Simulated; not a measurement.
# Hafnium, beta-Sn type under PBE: structure, energy and stiffness

What does PBE give for hafnium in the beta-Sn type structure? We relax it, solve it on a dense k-mesh, switch on spin-orbit coupling, then scale the cell to 7 volumes from 88 to 112 % of the relaxed one and try a fit of the equation of state. The k-meshes are 12×12×8 for the relaxation; 18×18×17 for the dense run; 11×11×10 for spin-orbit coupling; 12×12×12 for the volumes.

Computed with an electronic-structure code (DFT PBE, plane waves (420 eV) with PAW, scalar-relativistic, unless a step says otherwise).

### Step 1. The starting structure

It takes space group I4_1/amd (No. 141, tetragonal). Conventional cell: a = 5.563 Å, b = 5.563 Å, c = 3.037 Å, α = 90.00°, β = 90.00°, γ = 90.00°. Hf (site symmetry -4m2) is surrounded by 6 Hf at 2.88 to 3.04 Å.

Coordinates:

```xyz
2
Lattice="-2.7815 2.7815 1.5187 2.7815 -2.7815 1.5187 2.7815 2.7815 -1.5187" Properties=species:S:1:pos:R:3 pbc="T T T"
Hf    0.0000    0.0000    0.0000
Hf    0.0000    2.7815    0.7593
```

### Step 2. Relaxation of the cell

input.yaml reads:

```yaml
crystal:
  lattice:
    - [-2.7814895756, 2.7814895756, 1.5186933083]
    - [2.7814895756, -2.7814895756, 1.5186933083]
    - [2.7814895756, 2.7814895756, -1.5186933083]
  atoms:
    - { symbol: Hf, position: [0.0, 0.0, 0.0] }
    - { symbol: Hf, position: [0.75, 0.25, 0.5] }
hamiltonian:
  xc: pbe
  pseudopotentials:
    kind: paw
    paw:
      Hf: "pseudopotentials/Hf.paw"
basis:
  ecutwfc: 420
  fft_grid_basis: typed
kpoints:
  mp_grid: { grid: [12, 12, 8], shift: [0, 0, 0] }
magnetization:
  spin_polarized: false
scf:
  occupations: { method: fermi_dirac, width: 0.1 }
relax:
  max_steps: 60
  f_tol: 0.01
  cell: {}
output:
  write_density: true
  write_potential: true
  elf: true
  volumetric_format: npy
```

On the command line:

```sh
$ dft run input.yaml --threads 1 --pin off --max-ram 3584MiB --backend cpu --events-out ev --progress --plain --runs-dir out
```

What it wrote:

```text
Warning: crystal.symmetry: narrowed to the stabiliser of the k-point mesh — unitary ops 16 → 4; excluded 12 operations that carry a point of the 12×12×8 mesh (shift [0, 0, 0]) off the mesh (the run samples exactly the mesh kpoints.mp_grid names, as under crystal.symmetry.detect: false, and its converged state has the mesh's symmetry, not the crystal's; ε∞, the Born charges and the force constants of a linear response (`dielectric:` by the response, `phonons.method: dfpt`) are averaged over those of the crystal's operations that the state keeps within a tolerance, where `mesh_tensors`, `unaveraged_element` or `gamma_mean_max_change_ev_ang2` stands beside them; a row that `dielectric.field_direction` solves alone is averaged likewise, with nothing beside; a Γ-centred mesh of equal divisions is mapped onto itself by every operation and keeps the whole group, as does a half-shifted one under kpoints.further_shifts: images)
Engine: dft, x86_64-unknown-linux-gnu
Pseudopotentials: kind: paw
Pseudopotential: Hf, paw, valence charge 26, recommended cutoff 420 eV (normal), <dir>
Functional definition: PBE
  parameter kappa = 0.804
  parameter beta = 0.06672455060314922
  exchange = pbe_x(kappa = kappa, mu = beta*pi^2/3)
  correlation = pbe_c(beta = beta)
Crystal: 2 atoms, lattice volume = 46.999 Å³
Basis set: ecut = 420 eV, 893 PW (Γ), exchange–correlation on 60×60×60 points (8 copies of the dense FFT grid, shifted against one another)
Bands: 32, of which v1, the nominal top of the filled ones, is band 26 counted from 1 (25 counted from 0)
Symmetry: 4 space group operations
k-points: 320 of 1152
Non-local potential: Hf, projectors of the file, l = 0: 3, l = 1: 2, l = 2: 2, l = 3: 3
PAW form: soft (Blöchl's): semilocal exchange-correlation on the pseudo side does not see the compensation charge
PAW one-centre angular grid: Hf, 590 points (default); XC on 64 Gauss nodes
Initial density: superposition of atomic densities (neutral atoms: chi_scale 0, normalization atom), corrected by the library's trained network
Initial wavefunctions: pseudopotential atomic-orbital guess
Functional: x = pbe(κ = 0.804, μ = 0.2195149727645171), c = pbe(β = 0.06672455060314922)
SCF iter   1: F=—  HF=-31441.443315 eV  |F-HF|=—  |Δ(HF+E_count)|=         —  Δρ=3.93e-3  dr2=5.28e-3  ethr=1.77e-3  ⟨swp⟩=4.8  Hψ=33855  notcnv=0  defer=4
preconditioner: auto → Kerker (q_TF=auto, 2.775 Å⁻¹)  [metal: Δε(μ)=0.019 eV  Ē_g=17.405 eV  σ=0.100 eV  W_gap=0.05  n_scr=16 (ndim 8)  ℏωp=37.5 eV  f_vac=0.000  D(μ)=2.47/eV (n_scr^D=16)]
SCF iter   2: F=—  HF=-31441.443236 eV  |F-HF|=—  |Δ(HF+E_count)|=   7.91e-5  Δρ=2.41e-3  dr2=2.07e-3  ethr=1.01e-5  ⟨swp⟩=2.0  Hψ=14298  notcnv=0  defer=7
SCF iter   3: F=—  HF=-31441.443328 eV  |F-HF|=—  |Δ(HF+E_count)|=   9.21e-5  Δρ=4.16e-4  dr2=6.15e-5  ethr=3.98e-6  ⟨swp⟩=2.5  Hψ=17260  notcnv=0  defer=7
SCF iter   4: F=—  HF=-31441.443273 eV  |F-HF|=—  |Δ(HF+E_count)|=   5.53e-5  Δρ=2.52e-4  dr2=2.21e-5  ethr=1.18e-7  ⟨swp⟩=2.1  Hψ=18755  notcnv=0  defer=7
SCF iter   5: F=—  HF=-31441.443250 eV  |F-HF|=—  |Δ(HF+E_count)|=   2.29e-5  Δρ=7.49e-5  dr2=1.74e-6  ethr=4.26e-8  ⟨swp⟩=1.0  Hψ=10335  notcnv=0  defer=7
SCF iter   6: F=-31441.443250 eV  HF=-31441.443250 eV  |F-HF|=1.20e-8  |Δ(HF+E_count)|=   1.68e-7  Δρ=1.50e-5  dr2=6.86e-8  ethr=1.92e-10  ⟨swp⟩=8.7  Hψ=84110  notcnv=0
SCF 1 converged in 6 iterations: F = -31441.443250 eV  dr2 = 6.86e-8
relax step   1: F+E_penalty+E_count = -31441.44325017 eV  Δ(F+E_penalty+E_count) = +0.000e0 eV  max|allowed force component| = 8.330e-4 eV/Å  Δτ_max = 0.0000 Å  P = -0.612 GPa  Ω = 46.999 Å³  (6 SCF iters, dr2 threshold 1.00e-7 eV, accepted)
Crystal: 2 atoms, lattice volume = 46.221 Å³
Basis set: ecut = 420 eV, 877 PW (Γ), exchange–correlation on 60×60×60 points (8 copies of the dense FFT grid, shifted against one another)
Initial density: handed on by an earlier stage of this run
Initial wavefunctions: those handed on with the density
iter 1 solved again at ethr=4.21e-6 eV; its pass at ethr=3.10e-3 eV (dr2=2.19e-3 eV) is discarded
SCF iter   1: F=—  HF=-31441.444905 eV  |F-HF|=—  |Δ(HF+E_count)|=         —  Δρ=2.05e-3  dr2=2.38e-3  ethr=4.21e-6  ⟨swp⟩=2.3  Hψ=53964  notcnv=0
preconditioner: auto → Kerker (q_TF=auto, 2.782 Å⁻¹)  [metal: Δε(μ)=0.004 eV  Ē_g=17.417 eV  σ=0.100 eV  W_gap=0.01  n_scr=16 (ndim 8)  ℏωp=37.8 eV  f_vac=0.000  D(μ)=2.53/eV (n_scr^D=16)]
SCF iter   2: F=—  HF=-31441.444397 eV  |F-HF|=—  |Δ(HF+E_count)|=   5.08e-4  Δρ=1.21e-3  dr2=8.96e-4  ethr=4.21e-6  ⟨swp⟩=1.0  Hψ=10240  notcnv=0
SCF iter   3: F=—  HF=-31441.444182 eV  |F-HF|=—  |Δ(HF+E_count)|=   2.16e-4  Δρ=2.57e-4  dr2=2.98e-5  ethr=1.72e-6  ⟨swp⟩=2.0  Hψ=16026  notcnv=0
SCF iter   4: F=—  HF=-31441.444101 eV  |F-HF|=—  |Δ(HF+E_count)|=   8.09e-5  Δρ=1.88e-4  dr2=1.19e-5  ethr=5.73e-8  ⟨swp⟩=2.0  Hψ=18832  notcnv=0
SCF iter   5: F=—  HF=-31441.444098 eV  |F-HF|=—  |Δ(HF+E_count)|=   2.61e-6  Δρ=3.34e-5  dr2=5.80e-7  ethr=2.28e-8  ⟨swp⟩=2.7  Hψ=18820  notcnv=0
SCF iter   6: F=—  HF=-31441.444098 eV  |F-HF|=—  |Δ(HF+E_count)|=   1.68e-7  Δρ=1.61e-5  dr2=8.52e-8  ethr=3.85e-10  ⟨swp⟩=8.9  Hψ=83775  notcnv=0
SCF iter   7: F=-31441.444098 eV  HF=-31441.444098 eV  |F-HF|=6.26e-10  |Δ(HF+E_count)|=   1.93e-8  Δρ=2.80e-6  dr2=3.37e-9  ethr=1.64e-10  ⟨swp⟩=9.4  Hψ=74801  notcnv=0
SCF 2 converged in 7 iterations: F = -31441.444098 eV  dr2 = 3.37e-9
relax step   2: F+E_penalty+E_count = -31441.44409820 eV  Δ(F+E_penalty+E_count) = -8.480e-4 eV  max|allowed force component| = 2.324e-3 eV/Å  Δτ_max = 0.0004 Å  P = +0.960 GPa  Ω = 46.221 Å³  energy of the carried Pulay correction = +1.706e-4 eV  (7 SCF iters, dr2 threshold 2.00e-7 eV, accepted)
Crystal: 2 atoms, lattice volume = 46.688 Å³
iter 1 solved again at ethr=5.51e-7 eV; its pass at ethr=3.10e-3 eV (dr2=2.87e-4 eV) is discarded
SCF iter   1: F=—  HF=-31441.445910 eV  |F-HF|=—  |Δ(HF+E_count)|=         —  Δρ=7.76e-4  dr2=3.28e-4  ethr=5.51e-7  ⟨swp⟩=3.0  Hψ=52677  notcnv=0
preconditioner: auto → Kerker (q_TF=auto, 2.778 Å⁻¹)  [metal: Δε(μ)=0.004 eV  Ē_g=17.420 eV  σ=0.100 eV  W_gap=0.01  n_scr=16 (ndim 8)  ℏωp=37.7 eV  f_vac=0.000  D(μ)=2.50/eV (n_scr^D=16)]
SCF iter   2: F=—  HF=-31441.445838 eV  |F-HF|=—  |Δ(HF+E_count)|=   7.26e-5  Δρ=4.44e-4  dr2=1.22e-4  ethr=5.51e-7  ⟨swp⟩=1.1  Hψ=10839  notcnv=0
SCF iter   3: F=—  HF=-31441.445797 eV  |F-HF|=—  |Δ(HF+E_count)|=   4.10e-5  Δρ=1.28e-4  dr2=7.92e-6  ethr=2.34e-7  ⟨swp⟩=2.0  Hψ=16024  notcnv=0
SCF iter   4: F=—  HF=-31441.445781 eV  |F-HF|=—  |Δ(HF+E_count)|=   1.53e-5  Δρ=7.44e-5  dr2=2.02e-6  ethr=1.52e-8  ⟨swp⟩=2.0  Hψ=18661  notcnv=0
SCF iter   5: F=—  HF=-31441.445781 eV  |F-HF|=—  |Δ(HF+E_count)|=   5.46e-7  Δρ=1.27e-5  dr2=6.21e-8  ethr=3.85e-10  ⟨swp⟩=7.3  Hψ=78214  notcnv=0
SCF iter   6: F=-31441.445781 eV  HF=-31441.445781 eV  |F-HF|=3.46e-8  |Δ(HF+E_count)|=   7.61e-8  Δρ=6.48e-6  dr2=1.57e-8  ethr=1.19e-10  ⟨swp⟩=8.9  Hψ=74130  notcnv=0
SCF 3 converged in 6 iterations: F = -31441.445781 eV  dr2 = 1.57e-8
relax step   3: F+E_penalty+E_count = -31441.44578061 eV  Δ(F+E_penalty+E_count) = -1.682e-3 eV  max|allowed force component| = 3.966e-3 eV/Å  Δτ_max = 0.0003 Å  P = +0.035 GPa  Ω = 46.688 Å³  energy of the carried Pulay correction = +7.080e-5 eV  (6 SCF iters, dr2 threshold 2.00e-7 eV, accepted)
[... from here on, the SCF cycles and remarks between the steps are left out ...]
relax step   4: F+E_penalty+E_count = -31441.44627343 eV  Δ(F+E_penalty+E_count) = -4.928e-4 eV  max|allowed force component| = 1.249e-2 eV/Å  Δτ_max = 0.0035 Å  P = +0.033 GPa  Ω = 46.691 Å³  energy of the carried Pulay correction = +7.029e-5 eV  (6 SCF iters, dr2 threshold 2.38e-8 eV, accepted)
relax step   5: F+E_penalty+E_count = -31441.45491857 eV  Δ(F+E_penalty+E_count) = -8.645e-3 eV  max|allowed force component| = 6.184e-2 eV/Å  Δτ_max = 0.0135 Å  P = +0.017 GPa  Ω = 46.719 Å³  energy of the carried Pulay correction = +6.426e-5 eV  (6 SCF iters, dr2 threshold 2.00e-7 eV, accepted)
relax step   6: F+E_penalty+E_count = -31441.54162254 eV  Δ(F+E_penalty+E_count) = -8.670e-2 eV  max|allowed force component| = 1.893e-1 eV/Å  Δτ_max = 0.0390 Å  P = +0.260 GPa  Ω = 46.779 Å³  energy of the carried Pulay correction = +5.038e-5 eV  (7 SCF iters, dr2 threshold 2.00e-7 eV, accepted)
relax step   7: F+E_penalty+E_count = -31441.68327925 eV  Δ(F+E_penalty+E_count) = -1.417e-1 eV  max|allowed force component| = 3.419e-4 eV/Å  Δτ_max = 0.0535 Å  P = +1.412 GPa  Ω = 46.619 Å³  energy of the carried Pulay correction = +8.024e-5 eV  (7 SCF iters, dr2 threshold 2.00e-7 eV, accepted)
relax step   8: F+E_penalty+E_count = -31441.77836422 eV  Δ(F+E_penalty+E_count) = -9.508e-2 eV  max|allowed force component| = 2.287e-1 eV/Å  Δτ_max = 0.0379 Å  P = +1.965 GPa  Ω = 46.797 Å³  energy of the carried Pulay correction = +4.027e-5 eV  (7 SCF iters, dr2 threshold 2.00e-7 eV, accepted)
relax step   9: F+E_penalty+E_count = -31441.83869507 eV  Δ(F+E_penalty+E_count) = -6.033e-2 eV  max|allowed force component| = 3.905e-2 eV/Å  Δτ_max = 0.0129 Å  P = +1.106 GPa  Ω = 47.150 Å³  energy of the carried Pulay correction = -2.666e-5 eV  (6 SCF iters, dr2 threshold 2.00e-7 eV, accepted)
relax step  10: F+E_penalty+E_count = -31441.92976284 eV  Δ(F+E_penalty+E_count) = -9.107e-2 eV  max|allowed force component| = 1.051e-1 eV/Å  Δτ_max = 0.0082 Å  P = +0.186 GPa  Ω = 47.434 Å³  energy of the carried Pulay correction = -7.231e-5 eV  (6 SCF iters, dr2 threshold 2.00e-7 eV, accepted)
relax step  11: F+E_penalty+E_count = -31442.10449466 eV  Δ(F+E_penalty+E_count) = -1.747e-1 eV  max|allowed force component| = 4.756e-2 eV/Å  Δτ_max = 0.0001 Å  P = +0.183 GPa  Ω = 46.924 Å³  energy of the carried Pulay correction = +4.218e-5 eV  (6 SCF iters, dr2 threshold 2.00e-7 eV, accepted)
relax step  12: F+E_penalty+E_count = -31442.22132870 eV  Δ(F+E_penalty+E_count) = -1.168e-1 eV  max|allowed force component| = 1.159e-1 eV/Å  Δτ_max = 0.0063 Å  P = -0.277 GPa  Ω = 46.272 Å³  energy of the carried Pulay correction = +1.988e-4 eV  (7 SCF iters, dr2 threshold 2.00e-7 eV, accepted)
relax step  13: F+E_penalty+E_count = -31442.24456368 eV  Δ(F+E_penalty+E_count) = -2.323e-2 eV  max|allowed force component| = 3.126e-2 eV/Å  Δτ_max = 0.0097 Å  P = +3.839 GPa  Ω = 44.816 Å³  energy of the carried Pulay correction = +5.136e-4 eV  (7 SCF iters, dr2 threshold 2.00e-7 eV, accepted)
relax step  14: F+E_penalty+E_count = -31442.15983071 eV  Δ(F+E_penalty+E_count) = +8.473e-2 eV  max|allowed force component| = 3.109e-1 eV/Å  Δτ_max = 0.0195 Å  P = -1.691 GPa  Ω = 46.751 Å³  energy of the carried Pulay correction = +1.393e-4 eV  (8 SCF iters, dr2 threshold 2.00e-7 eV, rejected (line search))
relax step  15: F+E_penalty+E_count = -31442.27287961 eV  Δ(F+E_penalty+E_count) = -2.832e-2 eV  max|allowed force component| = 4.763e-2 eV/Å  Δτ_max = 0.0039 Å  P = +0.855 GPa  Ω = 46.026 Å³  energy of the carried Pulay correction = +2.538e-4 eV  (11 SCF iters, accepted)
relax step  16: F+E_penalty+E_count = -31442.27612664 eV  Δ(F+E_penalty+E_count) = -3.247e-3 eV  max|allowed force component| = 2.677e-2 eV/Å  Δτ_max = 0.0044 Å  P = +0.060 GPa  Ω = 46.429 Å³  energy of the carried Pulay correction = +1.692e-4 eV  (6 SCF iters, dr2 threshold 2.00e-7 eV, accepted)
relax step  17: F+E_penalty+E_count = -31442.27638465 eV  Δ(F+E_penalty+E_count) = -2.580e-4 eV  max|allowed force component| = 6.256e-3 eV/Å  Δτ_max = 0.0029 Å  P = +0.012 GPa  Ω = 46.529 Å³  energy of the carried Pulay correction = +1.475e-4 eV  (6 SCF iters, dr2 threshold 1.67e-7 eV, accepted)
relax step  18: F+E_penalty+E_count = -31442.27640154 eV  Δ(F+E_penalty+E_count) = -1.690e-5 eV  max|allowed force component| = 4.105e-5 eV/Å  Δτ_max = 0.0005 Å  P = -0.010 GPa  Ω = 46.523 Å³  energy of the carried Pulay correction = +1.488e-4 eV  (5 SCF iters, dr2 threshold 1.30e-8 eV, accepted)
relax step  19: F+E_penalty+E_count = -31442.32750498 eV  Δ(F+E_penalty+E_count) = -5.110e-2 eV  max|allowed force component| = 2.028e-3 eV/Å  Δτ_max = 0.0000 Å  P = +1.674 GPa  Ω = 46.523 Å³  stress off target by 3.92e0 GPa  SCF on the basis re-selected at this cell (its energy is not comparable with the rows above)  (8 SCF iters)
relax step  20: F+E_penalty+E_count = -31442.34248607 eV  Δ(F+E_penalty+E_count) = -1.498e-2 eV  max|allowed force component| = 1.572e-3 eV/Å  Δτ_max = 0.0098 Å  P = +0.182 GPa  Ω = 47.415 Å³  energy of the carried Pulay correction = -2.118e-4 eV  (6 SCF iters, dr2 threshold 2.00e-7 eV, accepted)
relax step  21: F+E_penalty+E_count = -31442.34381824 eV  Δ(F+E_penalty+E_count) = -1.332e-3 eV  max|allowed force component| = 1.310e-2 eV/Å  Δτ_max = 0.0042 Å  P = +0.045 GPa  Ω = 47.552 Å³  energy of the carried Pulay correction = -2.436e-4 eV  (5 SCF iters, dr2 threshold 2.00e-7 eV, accepted)
relax step  22: F+E_penalty+E_count = -31442.34392915 eV  Δ(F+E_penalty+E_count) = -1.109e-4 eV  max|allowed force component| = 7.832e-4 eV/Å  Δτ_max = 0.0015 Å  P = -0.008 GPa  Ω = 47.547 Å³  energy of the carried Pulay correction = -2.418e-4 eV  (4 SCF iters, dr2 threshold 9.65e-8 eV, accepted)
iter 1 solved again at ethr=6.06e-9 eV; its pass at ethr=3.10e-3 eV (dr2=3.15e-6 eV) is discarded
SCF iter   1: F=—  HF=-31442.344209 eV  |F-HF|=—  |Δ(HF+E_count)|=         —  Δρ=4.76e-5  dr2=1.96e-7  ethr=6.06e-9  ⟨swp⟩=3.8  Hψ=67044  notcnv=0
preconditioner: auto → Kerker (q_TF=auto, 2.769 Å⁻¹)  [metal: Δε(μ)=0.001 eV  Ē_g=17.404 eV  σ=0.100 eV  W_gap=0.00  n_scr=14 (ndim 8)  ℏωp=37.3 eV  f_vac=0.000  D(μ)=1.49/eV (n_scr^D=8)]
SCF iter   2: F=—  HF=-31442.344185 eV  |F-HF|=—  |Δ(HF+E_count)|=   2.37e-5  Δρ=2.78e-5  dr2=1.04e-7  ethr=3.77e-10  ⟨swp⟩=2.0  Hψ=18563  notcnv=0
SCF iter   3: F=—  HF=-31442.344185 eV  |F-HF|=—  |Δ(HF+E_count)|=   5.03e-8  Δρ=1.44e-5  dr2=2.76e-8  ethr=2.00e-10  ⟨swp⟩=2.0  Hψ=16007  notcnv=0
SCF iter   4: F=—  HF=-31442.344185 eV  |F-HF|=—  |Δ(HF+E_count)|=   2.13e-8  Δρ=1.92e-6  dr2=1.86e-9  ethr=5.32e-11  ⟨swp⟩=2.7  Hψ=20447  notcnv=0
SCF iter   5: F=—  HF=-31442.344185 eV  |F-HF|=—  |Δ(HF+E_count)|=  2.18e-10  Δρ=7.04e-7  dr2=3.58e-10  ethr=3.59e-12  ⟨swp⟩=2.5  Hψ=18125  notcnv=0
SCF iter   6: F=—  HF=-31442.344185 eV  |F-HF|=—  |Δ(HF+E_count)|=  8.00e-11  Δρ=1.75e-7  dr2=2.11e-11  ethr=1.00e-12  ⟨swp⟩=2.0  Hψ=15087  notcnv=0
SCF iter   7: F=-31442.344185 eV  HF=-31442.344185 eV  |F-HF|=2.18e-11  |Δ(HF+E_count)|=  2.18e-11  Δρ=4.90e-8  dr2=1.35e-12  ethr=1.00e-12  ⟨swp⟩=6.1  Hψ=51526  notcnv=0
SCF 23 converged in 7 iterations: F = -31442.344185 eV  dr2 = 1.35e-12
relax step  23: F+E_penalty+E_count = -31442.34418527 eV  Δ(F+E_penalty+E_count) = -2.561e-4 eV  max|allowed force component| = 8.717e-4 eV/Å  Δτ_max = 0.0000 Å  P = -0.010 GPa  Ω = 47.547 Å³  stress off target by 2.06e-2 GPa  SCF on the basis re-selected at this cell (its energy is not comparable with the rows above)  (7 SCF iters)
basis re-selected at this cell: Δ(F+E_penalty+E_count) = -2.561e-4 eV, ΔP = -0.002 GPa vs the last step (what re-selecting the basis moved, of the pressure what is left beyond the Pulay correction that the steps carried, after the strain that the cell walked since its last selection, with what the two solves' SCF thresholds leave and, on support functions, any second-order correction that the steps lacked; it is no measure of the basis error at this ecutwfc). This SCF's stress stands 2.06e-2 GPa from its target on what of the cell is left free (relax.cell.stress_tol is 5.00e-2 GPa) and its largest allowed force component is 8.72e-4 eV/Å (relax.f_tol is 1.00e-2 eV/Å): within both
SCF converged after 7 iterations
Free energy (F): -31442.344185 eV
Harris-Foulkes:  -31442.344185 eV  (|F-HF|=2.18e-11)
Internal energy: -31442.294113 eV  (E = F + TS)
E sigma→0 (E₀):  -31442.319149 eV
Entropy (-TS):   -0.050072 eV (-25.036 meV/atom)
Fermi energy:    18.426600 eV
--- Per-component energies (eV) ---
  E_band       = 0.526439
  E_kinetic    = 849.005971
  E_local      = -10856.329280  (includes V_loc(G=0)·N_el)
  E_nonlocal   = -2488.573730
  E_hartree    = 5092.852745
  E_xc         = -600.204716
  E_vxc        = -532.331174  (∫ρ·V_xc dr)
  E_paw        = -13855.892483  (= ΣΔE_a)
  E_vpaw       = 2843.049161  (= ΣTr[D̂ρ^β])
  E_aug_tail   = -0.000003  (compensation charges beyond the density's cutoff)
  E_ewald      = -9583.152617
  E_smearing   = -0.050072  (= −TS)
  E_closure    = -0.000000  (closes the sum)
  Σ components = -31442.344185   (vs F -31442.344185, Δ=0.00e0)
--- Forces (eV/Å), atoms counted from 1 ---
  atom   1  Hf     0.00087173    -0.00087173     0.00000000
  atom   2  Hf    -0.00087173     0.00087173    -0.00000000
  max |Σ_I F_I| component: 0.00e0 eV/Å
--- Stress (GPa, compression-positive) ---
       -0.005805       0.003590       0.005164
        0.003590      -0.005805       0.005164
        0.005164       0.005164      -0.017748
  P = ⅓ Tr σ = -0.0098 GPa (-0.098 kbar)
--- Band table (eV; the first three rows and the last of 320) ---
  k-point 0: bands = ["-43.4098", "-43.3307", "-12.4196", "-11.9097", "-11.8723", "-11.6885", "-11.6735", "-11.6579", "6.6306", "6.6530", "6.6548", "6.6638", "6.6674", "6.6687", "6.6717", "6.6721", "6.6908", "6.6971", "6.7012", "6.7107", "6.7144", "6.7366", "11.4856", "15.1024", "16.6227", "18.3404", "18.9892", "20.1183", "21.3239", "21.6153", "22.8613", "23.4582"]
  k-point 1: bands = ["-43.4025", "-43.3294", "-12.3909", "-11.9987", "-11.8584", "-11.7464", "-11.6883", "-11.6783", "6.6342", "6.6460", "6.6582", "6.6599", "6.6666", "6.6674", "6.6747", "6.6765", "6.6908", "6.6910", "6.7040", "6.7145", "6.7165", "6.7290", "11.8622", "15.4734", "16.7808", "18.2417", "19.1314", "19.7390", "21.2470", "21.5933", "22.1896", "23.8768"]
  k-point 2: bands = ["-43.3836", "-43.3275", "-12.3286", "-12.1898", "-11.9385", "-11.8215", "-11.7187", "-11.6910", "6.6338", "6.6339", "6.6522", "6.6585", "6.6683", "6.6736", "6.6768", "6.6786", "6.6885", "6.6963", "6.7047", "6.7192", "6.7195", "6.7207", "12.8875", "16.1811", "17.2413", "17.7813", "19.0560", "19.5177", "20.9429", "21.2687", "22.1090", "23.9008"]
  k-point 319: bands = ["-43.3408", "-43.3408", "-12.5102", "-12.5102", "-11.8132", "-11.8132", "-11.7321", "-11.7321", "6.6239", "6.6239", "6.6583", "6.6583", "6.6687", "6.6687", "6.6837", "6.6837", "6.6981", "6.6981", "6.7134", "6.7134", "6.7165", "6.7165", "15.0145", "15.0145", "18.3599", "18.3599", "19.0414", "19.0414", "20.8134", "20.8134", "23.2588", "23.2588"]
--- Relaxed structure (21 steps of the walk, 20 accepted, 2 SCFs on fresh bases) ---
  F+E_penalty+E_count = -31442.34418527 eV   max|allowed force component| = 8.717e-4 eV/Å   (the final SCF, on the basis selected at the relaxed cell)
  cell:  # Å, volume = 47.5473 Å³
    - [-3.3523285156528146, 3.808313864332203, 1.489804491621244]
    - [3.808313864332203, -3.3523285156528146, 1.489804491621244]
    - [2.128324463874179, 2.128324463874179, -0.65466649038926]
  atoms:
    - { symbol: Hf, position: [0.0195264395845319, -0.0195264395845319, 0.0] }
    - { symbol: Hf, position: [0.7304735604154681, 0.2695264395845318, 0.5] }
```

Wall time 16 min (1 thread of Intel Xeon Platinum 8259CL at 2.50GHz (Skylake/Cascade Lake), shared host); peak memory 0.83 GiB.

The walk, from the log:

```csv
step,energy change (meV/atom),largest force (eV/Å),pressure (GPa),volume (Å³/atom),accepted
1,0.00,0.0008,-0.61,23.499,yes
2,-0.42,0.0023,0.96,23.110,yes
3,-1.27,0.0040,0.04,23.344,yes
4,-1.51,0.0125,0.03,23.346,yes
5,-5.83,0.0618,0.02,23.360,yes
6,-49.19,0.1893,0.26,23.389,yes
7,-120.01,0.0003,1.41,23.309,yes
8,-167.56,0.2287,1.96,23.399,yes
9,-197.72,0.0390,1.11,23.575,yes
10,-243.26,0.1051,0.19,23.717,yes
11,-330.62,0.0476,0.18,23.462,yes
12,-389.04,0.1159,-0.28,23.136,yes
13,-400.66,0.0313,3.84,22.408,yes
14,-358.29,0.3109,-1.69,23.375,no
15,-414.81,0.0476,0.85,23.013,yes
16,-416.44,0.0268,0.06,23.214,yes
17,-416.57,0.0063,0.01,23.265,yes
18,-416.58,0.0000,-0.01,23.262,yes
19,-442.13,0.0020,1.67,23.262,yes
20,-449.62,0.0016,0.18,23.708,yes
21,-450.28,0.0131,0.05,23.776,yes
22,-450.34,0.0008,-0.01,23.774,yes
23,-450.47,0.0009,-0.01,23.774,yes
```

Steps that repeat a cell are solved on a basis chosen anew, so their changes of energy are no gain of the relaxation.

The cell of the run, before and after:

|  | before | after | change |
| --- | --- | --- | --- |
| a (Å) | 4.217 | 5.288 | +25.4 % |
| b (Å) | 4.217 | 5.288 | +25.4 % |
| c (Å) | 4.217 | 3.080 | -26.9 % |
| α (°) | 97.45 | 90.02 | -7.6 % |
| β (°) | 97.45 | 90.02 | -7.6 % |
| γ (°) | 137.78 | 146.49 | +6.3 % |
| volume (Å³/atom) | 23.499 | 23.774 | +1.2 % |
| shortest distance (Å) | 2.883 | 3.042 | +5.5 % |
| space group (spins left aside) | I4_1/amd | Cmcm | changed |

(Continued in part 2 of 3.)
